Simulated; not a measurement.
# AlH5N2O: molecular dynamics

Aim: follow the molecule's vibrations and see whether its bonds hold. The start is relaxed first. Runs: 250 steps of 0.5 fs under a Nosé-Hoover thermostat at 1000 K; 40 steps of 4 fs at constant energy, with velocities drawn for 300 K.

Program: an electronic-structure code. Level of theory: RKS PBE-D4/6-31G. These are calculated values, not measurements.

## Step 1: The system as given

Bond lengths: Al1–O2 1.780 Å, O2–H3 1.010 Å, Al1–N4 1.920 Å, N4–H5 1.060 Å, N4–H6 1.060 Å, Al1–N7 1.920 Å, N7–H8 1.060 Å, N7–H9 1.060 Å. Angles: Al1–O2–H3 109.5°, O2–Al1–N4 120.0°, O2–Al1–N7 120.0°, N4–Al1–N7 120.0°, Al1–N4–H5 120.0°, Al1–N4–H6 120.0°, H5–N4–H6 120.0°, Al1–N7–H8 120.0°, Al1–N7–H9 120.0°, H8–N7–H9 120.0°.

Structure file:

```xyz
9

Al    0.0000    0.0000    0.0000
O     0.0000    0.0000    1.7800
H    -0.9095   -0.2814    2.1171
N     1.6627    0.0000   -0.9600
H     2.1293   -0.9179   -1.2118
H     2.1141    0.9179   -1.2382
N    -1.6627    0.0000   -0.9600
H    -2.3316   -0.8164   -0.8614
H    -1.9118    0.8164   -1.5886
```

## Step 2: Relaxing the start

input.yaml

```yaml
crystal:
  periodic: [false, false, false]
  atoms:
    - { symbol: Al, position_ang: [0.0, 0.0, 0.0] }
    - { symbol: O, position_ang: [0.0, 0.0, 1.78] }
    - { symbol: H, position_ang: [-0.9095, -0.2814, 2.1171] }
    - { symbol: "N", position_ang: [1.6627, 0.0, -0.96] }
    - { symbol: H, position_ang: [2.1293, -0.9179, -1.2118] }
    - { symbol: H, position_ang: [2.1141, 0.9179, -1.2382] }
    - { symbol: "N", position_ang: [-1.6627, 0.0, -0.96] }
    - { symbol: H, position_ang: [-2.3316, -0.8164, -0.8614] }
    - { symbol: H, position_ang: [-1.9118, 0.8164, -1.5886] }
basis:
  gaussian: { orbitals: "6-31G" }
hamiltonian:
  xc: pbe
  dispersion: d4
relax:
  f_tol: 0.02
  max_steps: 40
```

Run with:

```bash
$ dft run input.yaml --threads 1 --pin off --max-ram 2048MiB --backend cpu --events-out ev --progress --plain --runs-dir out
```

Output (excerpt; [...] marks lines left out):

```text
Warning: RAYON_NUM_THREADS=1 ignored (pool sized by the plan → 1); use --threads N
[...]
Functional definition: PBE
[...]
694 factors; integrals over basis functions are off by at most 1.7e-4 eV
[...]
mean field -11695.54388232 eV, -429.8033101510 hartree, gradient 6.5e-6 eV, S^2 0.000000; 0 other end points of the search recorded, 0 dependent functions left out
[...]
reference -11695.54392869 eV, -429.8033118549 hartree; 20, 20 occupied and 30, 30 virtual orbitals, 694 factors
relax step   1: F+E_penalty+E_count = -11695.67456552 eV  Δ(F+E_penalty+E_count) = +0.000e0 eV  max|allowed force component| = 2.202e0 eV/Å  Δτ_max = 0.0000 Å  (26 SCF iters, accepted)
[...]
relax step   4: F+E_penalty+E_count = -11696.46757992 eV  Δ(F+E_penalty+E_count) = -1.299e-1 eV  max|allowed force component| = 7.803e-1 eV/Å  Δτ_max = 0.1949 Å  (27 SCF iters, accepted)
[...]
relax step   7: F+E_penalty+E_count = -11696.66775260 eV  Δ(F+E_penalty+E_count) = -4.886e-2 eV  max|allowed force component| = 3.797e-1 eV/Å  Δτ_max = 0.1999 Å  (25 SCF iters, accepted)
[...]
relax step  10: F+E_penalty+E_count = -11696.72811120 eV  Δ(F+E_penalty+E_count) = -7.389e-4 eV  max|allowed force component| = 4.416e-2 eV/Å  Δτ_max = 0.0607 Å  (25 SCF iters, accepted)
[...]
relax step  11: F+E_penalty+E_count = -11696.72780210 eV  Δ(F+E_penalty+E_count) = +3.091e-4 eV  max|allowed force component| = 2.662e-2 eV/Å  Δτ_max = 0.0601 Å  (26 SCF iters, rejected (line search))
[...]
relax step  12: F+E_penalty+E_count = -11696.72874106 eV  Δ(F+E_penalty+E_count) = -6.299e-4 eV  max|allowed force component| = 9.104e-3 eV/Å  Δτ_max = 0.0272 Å  (26 SCF iters, accepted)
694 factors; integrals over basis functions are off by at most 1.7e-4 eV
[...]
mean field -11696.59119939 eV, -429.8417983433 hartree, gradient 1.5e-5 eV, S^2 0.000000; 1 other end points of the search recorded, 0 dependent functions left out
[...]
reference -11696.59124302 eV, -429.8417999466 hartree; 20, 20 occupied and 30, 30 virtual orbitals, 694 factors
Total energy: -11696.72878468 eV, -429.8468545096 hartree
Atom 0 at    -0.067229    -0.054492    -0.075437 Å, force     0.001233     0.000437    -0.002302 eV/Å
Atom 1 at    -0.020447    -0.097092     1.663327 Å, force     0.005320     0.000005    -0.009071 eV/Å
Atom 2 at    -0.653937     0.066304     2.377952 Å, force    -0.006466     0.000325     0.009104 eV/Å
Atom 3 at     1.521237     0.095228    -0.901558 Å, force     0.002460     0.002396    -0.000327 eV/Å
Atom 4 at     1.677458    -0.036875    -1.897527 Å, force    -0.003609    -0.000092     0.002526 eV/Å
Atom 5 at     2.384276     0.287312    -0.398267 Å, force    -0.000163    -0.002414    -0.000418 eV/Å
Atom 6 at    -1.596048    -0.158634    -1.026283 Å, force     0.001447     0.001256     0.000577 eV/Å
Atom 7 at    -2.496217    -0.441349    -0.646034 Å, force    -0.000222    -0.000584    -0.000416 eV/Å
Atom 8 at    -1.658593     0.058196    -2.019074 Å, force     0.000000    -0.001330     0.000327 eV/Å
Dipole moment:    -0.278669     0.064970    -0.195307 e Å
```

Run time: 31 s. Hardware: 1 thread of Arm Neoverse V1, shared host; peak memory 0.13 GiB.

Step by step:

```csv
step,energy from step 1 (eV),largest force component (eV/Å)
1,0.0000,2.2019
2,-0.4393,2.3280
3,-0.6631,1.5328
4,-0.7930,0.7803
5,-0.8707,0.5259
6,-0.9443,0.2852
7,-0.9932,0.3797
8,-1.0361,0.1895
9,-1.0528,0.0854
10,-1.0535,0.0442
11x,-1.0532,0.0266
12,-1.0542,0.0091
```

Step 1 is the start. 1 step was tried and not accepted (11; marked x where the table lists them).

After: Bond lengths: Al1–O2 1.740 Å, O2–H3 0.969 Å, Al1–N4 1.797 Å, N4–H5 1.017 Å, N4–H6 1.017 Å, Al1–N7 1.803 Å, N7–H8 1.017 Å, N7–H9 1.018 Å. Angles: Al1–O2–H3 135.7°, O2–Al1–N4 116.0°, O2–Al1–N7 123.2°, N4–Al1–N7 120.8°, Al1–N4–H5 125.1°, Al1–N4–H6 122.6°, H5–N4–H6 112.3°, Al1–N7–H8 124.7°, Al1–N7–H9 123.6°, H8–N7–H9 111.7°.

## Step 3: Run 1

250 steps of 0.5 fs under a Nosé-Hoover thermostat at 1000 K, from the relaxed start.

input.yaml

```yaml
crystal:
  periodic: [false, false, false]
  atoms:
    - { symbol: Al, position_ang: [-0.067229, -0.054492, -0.075437] }
    - { symbol: O, position_ang: [-0.020447, -0.097092, 1.663327] }
    - { symbol: H, position_ang: [-0.653937, 0.066304, 2.377952] }
    - { symbol: "N", position_ang: [1.521237, 0.095228, -0.901558] }
    - { symbol: H, position_ang: [1.677458, -0.036875, -1.897527] }
    - { symbol: H, position_ang: [2.384276, 0.287312, -0.398267] }
    - { symbol: "N", position_ang: [-1.596048, -0.158634, -1.026283] }
    - { symbol: H, position_ang: [-2.496217, -0.441349, -0.646034] }
    - { symbol: H, position_ang: [-1.658593, 0.058196, -2.019074] }
basis:
  gaussian: { orbitals: "6-31G" }
hamiltonian:
  xc: pbe
  dispersion: d4
md:
  timestep: 0.5
  n_steps: 250
  ensemble: nvt_nose_hoover
  temperature: 1000.0
  initial_velocities: maxwell_boltzmann
  seed: 644579
  nose_hoover: { tau: 20.0, chain_length: 1 }
```

Run with:

```bash
$ dft run input.yaml --threads 1 --pin off --max-ram 2048MiB --backend cpu --events-out ev --progress --plain --runs-dir out
```

Output (excerpt; [...] marks lines left out):

```text
Warning: RAYON_NUM_THREADS=1 ignored (pool sized by the plan → 1); use --threads N
[...]
[... 1 set-up line as earlier in the session ...]
[...]
698 factors; integrals over basis functions are off by at most 1.7e-4 eV
[...]
mean field -11696.59117422 eV, -429.8417974182 hartree, gradient 1.7e-5 eV, S^2 0.000000; 0 other end points of the search recorded, 0 dependent functions left out
[...]
reference -11696.59121772 eV, -429.8417990168 hartree; 20, 20 occupied and 30, 30 virtual orbitals, 698 factors
md step     0: t =     0.00 fs  T =  1000.0 K  F+E_penalty+E_count = -11696.72871588 eV  E_kin = 0.904820 eV  conserved = -11695.82389589 eV  (24 SCF iters)
[...]
md step    17: t =     8.50 fs  T =   716.2 K  F+E_penalty+E_count = -11696.45040109 eV  E_kin = 0.648002 eV  conserved = -11695.82172501 eV  (24 SCF iters, 3 dispersion substeps)
[...]
md step    34: t =    17.00 fs  T =   478.7 K  F+E_penalty+E_count = -11696.15809504 eV  E_kin = 0.433135 eV  conserved = -11695.81948912 eV  (28 SCF iters, 3 dispersion substeps)
[...]
md step    51: t =    25.50 fs  T =   454.3 K  F+E_penalty+E_count = -11695.97007633 eV  E_kin = 0.411061 eV  conserved = -11695.81822910 eV  (28 SCF iters, 3 dispersion substeps)
[...]
md step    68: t =    34.00 fs  T =   585.6 K  F+E_penalty+E_count = -11695.84108018 eV  E_kin = 0.529888 eV  conserved = -11695.81846092 eV  (28 SCF iters, 3 dispersion substeps)
md step    69: t =    34.50 fs  T =   517.8 K  F+E_penalty+E_count = -11695.76402170 eV  E_kin = 0.468519 eV  conserved = -11695.81783278 eV  (28 SCF iters, 3 dispersion substeps)
md step    70: t =    35.00 fs  T =   469.2 K  F+E_penalty+E_count = -11695.70615603 eV  E_kin = 0.424535 eV  conserved = -11695.81768957 eV  (28 SCF iters, 3 dispersion substeps)
```

## Step 4: More of the same log: dynamics from the start

Output, continued (excerpt; [...] marks lines left out):

```text
md step    71: t =    35.50 fs  T =   443.4 K  F+E_penalty+E_count = -11695.66987953 eV  E_kin = 0.401213 eV  conserved = -11695.81771051 eV  (28 SCF iters, 3 dispersion substeps)
[...]
md step    93: t =    46.50 fs  T =   686.4 K  F+E_penalty+E_count = -11695.40115064 eV  E_kin = 0.621088 eV  conserved = -11695.81419846 eV  (25 SCF iters, 3 dispersion substeps)
[...]
md step   115: t =    57.50 fs  T =  1903.2 K  F+E_penalty+E_count = -11695.49730590 eV  E_kin = 1.722028 eV  conserved = -11695.81533572 eV  (28 SCF iters, 3 dispersion substeps)
[...]
md step   137: t =    68.50 fs  T =  2518.5 K  F+E_penalty+E_count = -11695.38913536 eV  E_kin = 2.278744 eV  conserved = -11695.81700313 eV  (28 SCF iters, 3 dispersion substeps)
[...]
md step   159: t =    79.50 fs  T =  1830.5 K  F+E_penalty+E_count = -11695.33231750 eV  E_kin = 1.656265 eV  conserved = -11695.81647279 eV  (28 SCF iters, 3 dispersion substeps)
md step   160: t =    80.00 fs  T =  1752.9 K  F+E_penalty+E_count = -11695.30246166 eV  E_kin = 1.586039 eV  conserved = -11695.81462585 eV  (28 SCF iters, 3 dispersion substeps)
md step   161: t =    80.50 fs  T =  1660.3 K  F+E_penalty+E_count = -11695.25837138 eV  E_kin = 1.502279 eV  conserved = -11695.81263626 eV  (28 SCF iters, 3 dispersion substeps)
```

## Step 5: More of the same log: dynamics from the start

Output, continued (excerpt; [...] marks lines left out):

```text
md step   162: t =    81.00 fs  T =  1591.5 K  F+E_penalty+E_count = -11695.23570969 eV  E_kin = 1.440006 eV  conserved = -11695.81133561 eV  (27 SCF iters, 3 dispersion substeps)
[...]
md step   180: t =    90.00 fs  T =  1319.9 K  F+E_penalty+E_count = -11695.74425217 eV  E_kin = 1.194316 eV  conserved = -11695.81462113 eV  (26 SCF iters, 3 dispersion substeps)
[...]
md step   198: t =    99.00 fs  T =   888.0 K  F+E_penalty+E_count = -11696.00900284 eV  E_kin = 0.803483 eV  conserved = -11695.81800287 eV  (27 SCF iters, 3 dispersion substeps)
[...]
md step   216: t =   108.00 fs  T =   643.6 K  F+E_penalty+E_count = -11696.19356686 eV  E_kin = 0.582351 eV  conserved = -11695.81978940 eV  (26 SCF iters, 3 dispersion substeps)
[...]
Total energy: -11696.40868061 eV, -429.8350909019 hartree
Atom 0 at    -0.125365    -0.109234    -0.069571 Å, force     1.336489     0.438252    -0.113900 eV/Å
Atom 1 at     0.058217     0.034924     1.680344 Å, force    -0.188169    -0.306015    -0.564416 eV/Å
Atom 2 at    -0.507983     0.503157     2.307486 Å, force    -0.228594     0.102888     0.353103 eV/Å
Atom 3 at     1.533396     0.126155    -0.843390 Å, force    -0.435730    -0.401460    -0.266693 eV/Å
Atom 4 at     2.403277    -0.025287    -0.330934 Å, force    -0.194753     0.169026     0.238351 eV/Å
Atom 5 at     1.740949     0.187234    -1.845813 Å, force    -0.296113    -0.041498     0.210713 eV/Å
Atom 6 at    -1.593497    -0.265906    -1.098898 Å, force    -2.817676     0.595720    -0.906785 eV/Å
Atom 7 at    -2.637314    -0.320068    -0.830377 Å, force     2.172915    -0.135080     0.094852 eV/Å
Atom 8 at    -1.642745     0.019356    -2.109685 Å, force     0.651631    -0.421834     0.954774 eV/Å
Dipole moment:    -0.369989     0.146467    -0.246736 e Å
```

Run time: 9.3 min. Hardware: 1 thread of Arm Neoverse V1, shared host; peak memory 0.096 GiB.

## Step 6: Frames and traces

One step in 13; energies are changes from step 0:

```csv
time (fs),T (K),potential energy change (meV/atom),conserved energy change (meV/atom)
0.0,1000,0.0,0.00
6.5,615,40.4,0.53
13.0,655,40.7,0.05
19.5,658,49.6,0.12
26.0,451,85.6,0.61
32.5,751,75.5,0.11
39.0,638,110.6,0.25
45.5,644,146.3,1.00
52.0,1598,105.9,0.33
58.5,2168,122.9,0.58
65.0,2232,177.4,1.65
71.5,1835,205.6,1.34
78.0,1700,181.7,1.11
84.5,1293,162.5,1.20
91.0,1264,105.3,0.97
97.5,916,87.7,0.71
104.0,629,76.8,0.70
110.5,561,59.1,0.66
117.0,538,44.4,0.38
123.5,469,40.1,0.63
125.0,496,35.6,0.52
```

time (fs), T (K) and a bar:
```
      0.0       1000 #########
      5.5        718 #####
     11.0        573 ##
     16.5        438 
     21.5        591 ###
     27.0        529 ##
     32.5        751 #####
     38.0        616 ###
     43.5        831 #######
     49.0       1139 ############
     54.5       1375 ################
     60.0       2251 ##############################
     65.0       2232 ##############################
     70.5       1970 #########################
     76.0       1264 ##############
     81.5       1570 ###################
     87.0       1286 ##############
     92.5       1234 #############
     98.0        926 ########
    103.5        689 ####
    108.5        623 ###
    114.0        435 
    119.5        477 #
    125.0        496 #
```

Maxima of the velocity power spectrum (cm⁻¹, relative height; resolution about 530 cm⁻¹): 470 (100).

## Step 7: Positions and forces

Extended XYZ, with forces in eV/Å:

```xyz
9
time_fs=15.5 T=456 dE=0.5763
Al   -0.006    0.068   -0.074   -0.483   -1.065   -0.128
O    -0.138   -0.187    1.718    0.969    0.098   -1.643
H    -0.875    0.198    2.195   -0.762    0.327    0.769
N     1.544    0.066   -0.987    1.106   -0.252   -0.067
H     1.703    0.264   -1.973   -0.693    0.226   -0.163
H     2.462   -0.262   -0.662   -0.449    0.138    0.585
N    -1.589   -0.263   -0.982    0.213    0.697   -2.166
H    -2.389    0.011   -0.418   -0.746   -0.191   -0.137
H    -1.837   -0.268   -2.063    0.845    0.021    2.950
9
time_fs=31.0 T=579 dE=0.7877
Al    0.019    0.120   -0.074   -0.062   -0.998    1.119
O    -0.246   -0.218    1.648    0.362    0.826    0.430
H    -0.930    0.120    2.278    0.541   -0.303   -0.502
N     1.573    0.029   -1.047   -0.758    0.441    0.051
H     1.615    0.650   -1.869    0.384   -0.476    0.286
H     2.400   -0.555   -0.895   -0.303    0.393    0.005
N    -1.546   -0.252   -0.851   -0.633    2.071    2.298
H    -2.532   -0.106   -0.645    0.310    0.118    0.365
H    -1.430   -0.713   -1.667    0.159   -2.071   -4.052
9
time_fs=47.0 T=781 dE=1.2691
Al    0.051    0.094   -0.014   -0.729   -0.171   -2.376
O    -0.288   -0.155    1.569   -0.555   -0.203    4.272
H    -0.739   -0.305    2.445    0.978    0.319   -1.607
N     1.495    0.041   -1.102   -1.351    0.348    1.308
H     1.847    0.857   -1.574    0.740   -0.182   -0.355
H     2.058   -0.725   -0.790    1.583   -0.227   -0.522
N    -1.490   -0.227   -0.885   -2.256   -2.209   -1.134
H    -2.422   -0.196   -0.335    1.747   -0.168   -1.244
H    -1.502   -1.052   -1.632   -0.157    2.493    1.658
9
time_fs=62.5 T=2764 dE=0.9888
Al    0.016    0.001   -0.067   -0.529   -0.349    0.743
O    -0.285   -0.012    1.784    0.941   -1.380   -0.956
H     0.119   -0.815    2.283   -0.583    1.383   -0.683
N     1.499    0.069   -1.068    2.081    0.366   -0.243
H     1.954    0.965   -1.348   -0.487   -0.643    0.216
H     2.212   -0.687   -1.169   -0.836    0.522    0.127
N    -1.491   -0.277   -1.010    0.225    1.206   -3.521
H    -2.260   -0.317   -0.437   -2.950   -0.479    2.406
H    -1.950   -0.039   -1.978    2.139   -0.625    1.910
9
time_fs=78.0 T=1700 dE=1.6349
Al   -0.086   -0.143   -0.081    0.906    0.370    1.401
O    -0.179    0.080    1.866    0.858   -0.745   -2.768
H     0.758   -0.172    2.124   -0.348    0.256    0.418
N     1.645    0.124   -0.966   -1.140   -0.108   -0.474
H     1.971    1.009   -1.369   -0.260    0.903    1.117
H     1.951   -0.456   -1.764   -0.526   -1.106    0.526
N    -1.603   -0.244   -1.095   -1.260   -0.225    0.076
H    -2.611   -0.703   -1.113    3.000    1.567    0.119
H    -1.420    0.597   -1.694   -1.229   -0.911   -0.415
9
time_fs=94.0 T=1007 dE=0.9275
Al   -0.096   -0.200   -0.017    0.194    1.222   -1.916
O    -0.021    0.064    1.657    0.237    0.838    1.970
H     0.408    0.613    2.372   -0.702   -1.034   -1.134
N     1.518    0.131   -0.856   -0.634   -0.024   -0.361
H     2.145    0.911   -0.602   -0.122   -0.747   -0.141
H     1.690   -0.283   -1.786    0.199    0.451    0.471
N    -1.621   -0.163   -1.147    1.855    0.214    0.683
H    -2.262   -0.967   -0.998   -0.202    1.296   -1.175
H    -1.557    0.544   -1.967   -0.825   -2.217    1.601
9
time_fs=109.5 T=563 dE=0.5603
Al   -0.108   -0.166   -0.067   -0.594    0.482    0.745
O     0.038    0.054    1.616   -0.096    0.451    1.528
H    -0.024    0.693    2.362   -0.084   -0.743   -0.806
N     1.429    0.132   -0.821    0.451   -0.175   -0.144
H     2.135    0.208   -0.095    0.876    0.227   -0.679
H     1.653    0.063   -1.803    0.674    0.032    0.058
N    -1.538   -0.192   -1.074    0.447   -0.136    0.591
H    -2.366   -0.695   -0.994   -2.003   -1.158    0.693
H    -1.506    0.182   -1.976    0.329    1.019   -1.985
9
time_fs=125.0 T=496 dE=0.3201
Al   -0.125   -0.109   -0.070    1.337    0.438   -0.114
O     0.058    0.035    1.680   -0.188   -0.306   -0.564
H    -0.508    0.503    2.308   -0.229    0.103    0.353
N     1.533    0.126   -0.843   -0.436   -0.402   -0.267
H     2.403   -0.025   -0.331   -0.195    0.169    0.238
H     1.741    0.187   -1.846   -0.296   -0.042    0.211
N    -1.593   -0.266   -1.099   -2.818    0.596   -0.907
H    -2.637   -0.320   -0.830    2.173   -0.135    0.095
H    -1.643    0.019   -2.110    0.652   -0.422    0.955
```

On run 1: Against a set 1000 K the second half averages 1174 K, going from 2764 to 496 K over that half. The conserved energy strays from its start by at most 2.06 meV/atom, 2.0 % of the mean kinetic energy, so a step of 0.5 fs is short enough over this time. The bonding pattern survives the run.

[end of part 1 of 2]
